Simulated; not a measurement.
# ClF3H2W: molecular dynamics, part 2 of 2

Purpose: to follow the molecule's vibrations and see whether its bonds hold. The start is relaxed first. Runs: 150 steps of 0.25 fs under a Langevin thermostat at 400 K; 150 steps of 0.25 fs under a Langevin thermostat at 500 K.

RHF/def2-SVP.

## Step 6: Frames from the trajectory

Extended XYZ, with forces in eV/Å:

```xyz
7
time_fs=4.8 T=303 dE=0.0706
W    -0.187   -0.001    0.163    0.164    0.498   -0.962
Cl    0.814    0.007    2.302   -0.177    0.000   -0.255
H     1.476   -0.044   -0.113   -0.703    0.010   -0.193
F    -0.356    1.811    0.285   -0.094   -0.092    0.044
F    -1.835   -0.034   -0.825    0.656    0.057    0.576
F    -0.348   -1.802    0.262   -0.049   -0.363    0.038
H     0.294    0.097   -1.450    0.203   -0.111    0.752
7
time_fs=9.5 T=250 dE=0.1243
W    -0.192    0.001    0.165   -2.223    0.398    0.425
Cl    0.820    0.015    2.317   -0.213    0.003   -0.527
H     1.386   -0.078   -0.118    0.887   -0.013   -0.536
F    -0.340    1.806    0.279   -0.160    0.285    0.097
F    -1.863   -0.064   -0.825    1.155    0.115    0.789
F    -0.319   -1.799    0.241   -0.063   -0.670    0.029
H     0.249    0.169   -1.393    0.617   -0.117   -0.277
7
time_fs=14.0 T=233 dE=0.1140
W    -0.199    0.005    0.170   -1.029   -1.045   -0.133
Cl    0.827    0.018    2.328   -0.260   -0.009   -0.658
H     1.412   -0.097   -0.193   -0.151    0.088   -0.029
F    -0.322    1.796    0.278   -0.231    0.934    0.107
F    -1.881   -0.088   -0.818    1.367    0.191    0.952
F    -0.296   -1.814    0.229   -0.070   -0.070    0.032
H     0.267    0.173   -1.383    0.373   -0.089   -0.271
7
time_fs=18.8 T=280 dE=0.1246
W    -0.208    0.008    0.176    0.199   -1.806   -0.811
Cl    0.831    0.017    2.342   -0.305   -0.037   -0.775
H     1.412   -0.070   -0.272   -0.594    0.076    0.385
F    -0.310    1.799    0.290   -0.257    0.842    0.012
F    -1.877   -0.118   -0.794    1.010    0.271    0.793
F    -0.270   -1.836    0.225   -0.016    0.697    0.060
H     0.288    0.137   -1.407   -0.038   -0.042    0.336
7
time_fs=23.5 T=372 dE=0.1297
W    -0.217    0.010    0.186   -0.041   -1.648    0.089
Cl    0.825    0.011    2.357   -0.264   -0.041   -0.796
H     1.335    0.043   -0.309    0.480   -0.137    0.281
F    -0.298    1.811    0.303   -0.331    0.424   -0.076
F    -1.865   -0.134   -0.752    0.215    0.287    0.312
F    -0.242   -1.849    0.240    0.092    1.127    0.002
H     0.275    0.108   -1.396   -0.151   -0.013    0.188
7
time_fs=28.0 T=306 dE=0.1583
W    -0.224    0.010    0.193    0.855   -1.035    0.661
Cl    0.827   -0.005    2.365   -0.284   -0.026   -0.801
H     1.329    0.131   -0.305    0.384   -0.252    0.300
F    -0.282    1.830    0.315   -0.449   -0.239   -0.181
F    -1.856   -0.152   -0.714   -0.503    0.331   -0.072
F    -0.217   -1.850    0.259    0.130    1.211   -0.036
H     0.252    0.058   -1.393   -0.133    0.010    0.128
7
time_fs=32.8 T=327 dE=0.1786
W    -0.227    0.008    0.202    2.288    0.059    1.209
Cl    0.826   -0.027    2.375   -0.307    0.051   -0.772
H     1.384    0.171   -0.278   -0.581   -0.364    0.487
F    -0.277    1.843    0.316   -0.506   -0.681   -0.201
F    -1.855   -0.168   -0.671   -0.969    0.332   -0.363
F    -0.197   -1.831    0.287    0.096    0.597   -0.085
H     0.248    0.017   -1.362   -0.021    0.007   -0.275
7
time_fs=37.5 T=442 dE=0.1647
W    -0.228    0.004    0.212    1.790    0.961    1.401
Cl    0.824   -0.057    2.376   -0.265    0.190   -0.654
H     1.352    0.084   -0.215    0.246   -0.170   -0.038
F    -0.268    1.848    0.329   -0.383   -0.873   -0.152
F    -1.855   -0.170   -0.627   -1.502    0.182   -0.589
F    -0.180   -1.808    0.321   -0.036   -0.299   -0.174
H     0.178    0.030   -1.396    0.151    0.010    0.207
```

Reading of run 1. Against a set 400 K the second half averages 356 K with a spread of 47 K. The bonds all hold.

## Step 7: Run 2

150 steps of 0.25 fs under a Langevin thermostat at 500 K, from the relaxed start. H is given a mass of 2.014 u.

input.yaml

```yaml
crystal:
  periodic: [false, false, false]
  atoms:
    - { symbol: W, position_ang: [-0.183103, 0.0, 0.159541] }
    - { symbol: Cl, position_ang: [0.801561, 0.0, 2.292284] }
    - { symbol: H, position_ang: [1.439746, 0.0, -0.147553] }
    - { symbol: F, position_ang: [-0.377081, 1.807054, 0.286374] }
    - { symbol: F, position_ang: [-1.808167, 0.0, -0.813445] }
    - { symbol: F, position_ang: [-0.377081, -1.807054, 0.286374] }
    - { symbol: H, position_ang: [0.374124, 0.0, -1.393576] }
basis:
  gaussian: { orbitals: def2-SVP }
hamiltonian:
  xc: hf
md:
  timestep: 0.25
  n_steps: 150
  ensemble: nvt_langevin
  temperature: 500.0
  initial_velocities: maxwell_boltzmann
  seed: 59518
  friction: 0.01
  masses: [{ species: H, mass: 2.014 }]
```

Started as:

```bash
dft run input.yaml --threads 1 --pin off --max-ram 2048MiB --backend cpu --events-out ev --progress --plain --runs-dir out
```

The program printed, shortened:

```text
Warning: RAYON_NUM_THREADS=1 ignored (pool sized by the plan → 1); use --threads N
[...]
Functional definition: HF
[...]
1055 factors; integrals over basis functions are off by at most 3.8e-4 eV
[...]
mean field -22450.84406397 eV, -825.0533016223 hartree, gradient 2.2e-5 eV, S^2 0.000000; 0 other end points of the search recorded, 0 dependent functions left out
[...]
reference -22450.84406397 eV, -825.0533016223 hartree; 30, 30 occupied and 72, 72 virtual orbitals, 1055 factors
md step     0: t =     0.00 fs  T =   428.6 K  F+E_penalty+E_count = -22450.84406397 eV  E_kin = 0.387780 eV  (42 SCF iters)
[...]
md step    18: t =     4.50 fs  T =   421.2 K  F+E_penalty+E_count = -22450.75159912 eV  E_kin = 0.381066 eV  (49 SCF iters)
[...]
md step    36: t =     9.00 fs  T =   377.0 K  F+E_penalty+E_count = -22450.62673380 eV  E_kin = 0.341109 eV  (51 SCF iters)
[...]
md step    54: t =    13.50 fs  T =   192.9 K  F+E_penalty+E_count = -22450.47206129 eV  E_kin = 0.174557 eV  (51 SCF iters)
[...]
md step    72: t =    18.00 fs  T =   168.9 K  F+E_penalty+E_count = -22450.50825071 eV  E_kin = 0.152784 eV  (49 SCF iters)
md step    73: t =    18.25 fs  T =   168.3 K  F+E_penalty+E_count = -22450.51267683 eV  E_kin = 0.152280 eV  (49 SCF iters)
md step    74: t =    18.50 fs  T =   164.5 K  F+E_penalty+E_count = -22450.51709819 eV  E_kin = 0.148849 eV  (49 SCF iters)
```

## Step 8: The log goes on: dynamics from the start

The log, continued, shortened:

```text
md step    75: t =    18.75 fs  T =   156.7 K  F+E_penalty+E_count = -22450.52134967 eV  E_kin = 0.141799 eV  (50 SCF iters)
[...]
md step    94: t =    23.50 fs  T =   223.8 K  F+E_penalty+E_count = -22450.62592071 eV  E_kin = 0.202454 eV  (49 SCF iters)
[...]
md step   113: t =    28.25 fs  T =   350.4 K  F+E_penalty+E_count = -22450.74729499 eV  E_kin = 0.317082 eV  (50 SCF iters)
[...]
md step   132: t =    33.00 fs  T =   293.0 K  F+E_penalty+E_count = -22450.69816547 eV  E_kin = 0.265155 eV  (49 SCF iters)
[...]
md step   149: t =    37.25 fs  T =   267.6 K  F+E_penalty+E_count = -22450.63903019 eV  E_kin = 0.242103 eV  (48 SCF iters)
[...]
md step   150: t =    37.50 fs  T =   253.6 K  F+E_penalty+E_count = -22450.63842507 eV  E_kin = 0.229499 eV  (43 SCF iters)
Total energy: -22450.63842507 eV, -825.0457445320 hartree
Atom 0 at    -0.188797    -0.000043     0.188842 Å, force     0.854004    -3.721833    -1.344115 eV/Å
Atom 1 at     0.787778    -0.019960     2.304372 Å, force     0.031330     0.015319     0.218388 eV/Å
Atom 2 at     1.408286     0.140450    -0.170992 Å, force     0.168994     0.065747     0.034444 eV/Å
Atom 3 at    -0.432978     1.727621     0.179866 Å, force    -0.287203     3.618474     0.261213 eV/Å
Atom 4 at    -1.802423    -0.045303    -0.769476 Å, force    -0.759666    -0.138995    -0.147632 eV/Å
Atom 5 at    -0.239266    -1.835683     0.144162 Å, force     0.008359    -0.009849     0.312498 eV/Å
Atom 6 at     0.313427    -0.074013    -1.413911 Å, force    -0.015819     0.171137     0.665204 eV/Å
Dipole moment:     0.199370     0.160838    -0.042140 e Å
```

Run time: 5 min. Hardware: 1 thread of Arm Neoverse V2, shared host; peak memory 0.2 GiB.

## Step 9: Frames and traces

One step in 11; energies are changes from step 0:

| time (fs) | T (K) | potential energy change (meV/atom) |
| --- | --- | --- |
| 0.0 | 429 | 0.0 |
| 2.8 | 409 | 6.0 |
| 5.5 | 397 | 17.1 |
| 8.2 | 379 | 27.5 |
| 11.0 | 287 | 41.8 |
| 13.8 | 186 | 53.8 |
| 16.5 | 168 | 51.6 |
| 19.2 | 150 | 44.9 |
| 22.0 | 212 | 36.6 |
| 24.8 | 289 | 25.7 |
| 27.5 | 323 | 15.1 |
| 30.2 | 339 | 14.7 |
| 33.0 | 293 | 20.8 |
| 35.8 | 238 | 27.7 |
| 37.5 | 254 | 29.4 |

time (fs), T (K) and a bar:
```
      0.0        429 ##############################
      1.8        417 #############################
      3.2        402 ###########################
      5.0        410 ############################
      6.5        383 #########################
      8.2        379 #########################
      9.8        341 ####################
     11.5        254 ###########
     13.0        216 #######
     14.8        157 
     16.2        156 
     18.0        169 #
     19.5        159 
     21.2        209 ######
     22.8        213 ######
     24.5        282 ##############
     26.0        299 ################
     27.8        341 ####################
     29.2        330 ###################
     31.0        308 #################
     32.5        290 ###############
     34.2        269 ############
     35.8        238 #########
     37.5        254 ###########
```

## Step 10: Snapshots as a file

Extended XYZ, with forces in eV/Å:

```xyz
7
time_fs=4.8 T=423 dE=0.0998
W    -0.184   -0.007    0.164   -1.074    1.669    1.046
Cl    0.800   -0.006    2.291   -0.060    0.021    0.036
H     1.405    0.128   -0.080    0.860   -0.104   -0.204
F    -0.392    1.850    0.266    0.126   -1.571    0.054
F    -1.807    0.005   -0.802   -0.051    0.024   -0.244
F    -0.364   -1.820    0.261    0.198    0.157   -0.100
H     0.445    0.084   -1.331    0.000   -0.198   -0.588
7
time_fs=9.5 T=359 dE=0.2350
W    -0.186   -0.014    0.171   -0.042    2.937    0.004
Cl    0.799   -0.014    2.295   -0.195   -0.005    0.053
H     1.434    0.265   -0.023   -0.057   -0.284   -0.155
F    -0.417    1.884    0.256    0.182   -2.610    0.116
F    -1.812    0.007   -0.800    0.171    0.081   -0.088
F    -0.347   -1.833    0.231    0.332    0.292   -0.099
H     0.517    0.134   -1.333   -0.390   -0.410    0.171
7
time_fs=14.0 T=183 dE=0.3794
W    -0.187   -0.021    0.179    0.306    3.820   -0.842
Cl    0.797   -0.013    2.292   -0.214   -0.064    0.197
H     1.443    0.376    0.013   -0.600   -0.509   -0.159
F    -0.437    1.896    0.249    0.167   -2.968    0.166
F    -1.824    0.005   -0.796    0.477    0.119    0.156
F    -0.333   -1.838    0.205    0.420    0.151   -0.055
H     0.553    0.161   -1.331   -0.556   -0.548    0.537
7
time_fs=18.8 T=157 dE=0.3227
W    -0.186   -0.024    0.184   -0.880    3.450    0.071
Cl    0.794   -0.010    2.285   -0.091   -0.108    0.392
H     1.397    0.411    0.010    0.050   -0.389   -0.137
F    -0.447    1.874    0.243    0.108   -2.506    0.177
F    -1.828    0.001   -0.789    0.462    0.134    0.111
F    -0.318   -1.838    0.179    0.450   -0.139   -0.009
H     0.547    0.142   -1.259   -0.099   -0.443   -0.605
7
time_fs=23.5 T=224 dE=0.2181
W    -0.189   -0.020    0.187   -0.883    2.333    0.426
Cl    0.792   -0.008    2.283   -0.010   -0.125    0.520
H     1.387    0.395   -0.012    0.248   -0.324   -0.079
F    -0.448    1.832    0.232   -0.039   -1.299    0.208
F    -1.825   -0.013   -0.782    0.193    0.127   -0.043
F    -0.301   -1.833    0.156    0.405   -0.386    0.069
H     0.528    0.103   -1.241    0.086   -0.326   -1.101
7
time_fs=28.0 T=337 dE=0.0991
W    -0.191   -0.013    0.188    0.313    0.487   -0.563
Cl    0.793   -0.011    2.285   -0.001   -0.101    0.507
H     1.409    0.334   -0.056   -0.036   -0.302   -0.001
F    -0.442    1.786    0.216   -0.200    0.433    0.256
F    -1.817   -0.026   -0.780   -0.123    0.056   -0.125
F    -0.280   -1.831    0.146    0.279   -0.366    0.169
H     0.489    0.041   -1.304   -0.233   -0.207   -0.244
7
time_fs=32.8 T=294 dE=0.1412
W    -0.190   -0.006    0.189    1.016   -2.238   -1.353
Cl    0.789   -0.014    2.294    0.011   -0.051    0.394
H     1.416    0.257   -0.112   -0.047   -0.169    0.056
F    -0.434    1.740    0.196   -0.379    2.710    0.281
F    -1.809   -0.037   -0.779   -0.424   -0.038   -0.147
F    -0.259   -1.835    0.144    0.142   -0.206    0.260
H     0.420   -0.028   -1.374   -0.319   -0.007    0.509
7
time_fs=37.5 T=254 dE=0.2056
W    -0.189    0.000    0.189    0.854   -3.722   -1.344
Cl    0.788   -0.020    2.304    0.031    0.015    0.218
H     1.408    0.140   -0.171    0.169    0.066    0.034
F    -0.433    1.728    0.180   -0.287    3.619    0.261
F    -1.802   -0.045   -0.769   -0.760   -0.139   -0.148
F    -0.239   -1.836    0.144    0.008   -0.010    0.312
H     0.313   -0.074   -1.414   -0.016    0.171    0.665
```

On run 2: Against a set 500 K the second half averages 266 K with a spread of 55 K; 26 meV/atom has gone into potential energy, and a thermostat that acts over some 100 fs has not made it up in 38 fs. The bonds all hold.

## Step 11: Summary of results

What follows sums up all 2 parts.

| quantity | value |
| --- | --- |
| relaxation of the start | 10 moves, 1.706 eV lower |
| run 1: length | 150 steps of 0.25 fs |
| run 1: temperature, first and last step | 343 and 442 K |
| run 1: temperature, second half | mean 356 K, from 280 to 464 K |
| run 1: potential energy, second half | +22 meV/atom from this run's first step |
| run 1: bonds formed or broken | 0 |
| run 2: length | 150 steps of 0.25 fs |
| run 2: temperature, first and last step | 429 and 254 K |
| run 2: temperature, second half | mean 266 K, from 150 to 350 K |
| run 2: potential energy, second half | +26 meV/atom from this run's first step |
| run 2: bonds formed or broken | 0 |

In words: Mean temperatures of the second halves: 356 K, 266 K. No bond formed or broke in any run. 38 fs on 7 atoms is far too short and small for converged averages. The nuclei move classically, without zero-point motion, which matters most for hydrogen.
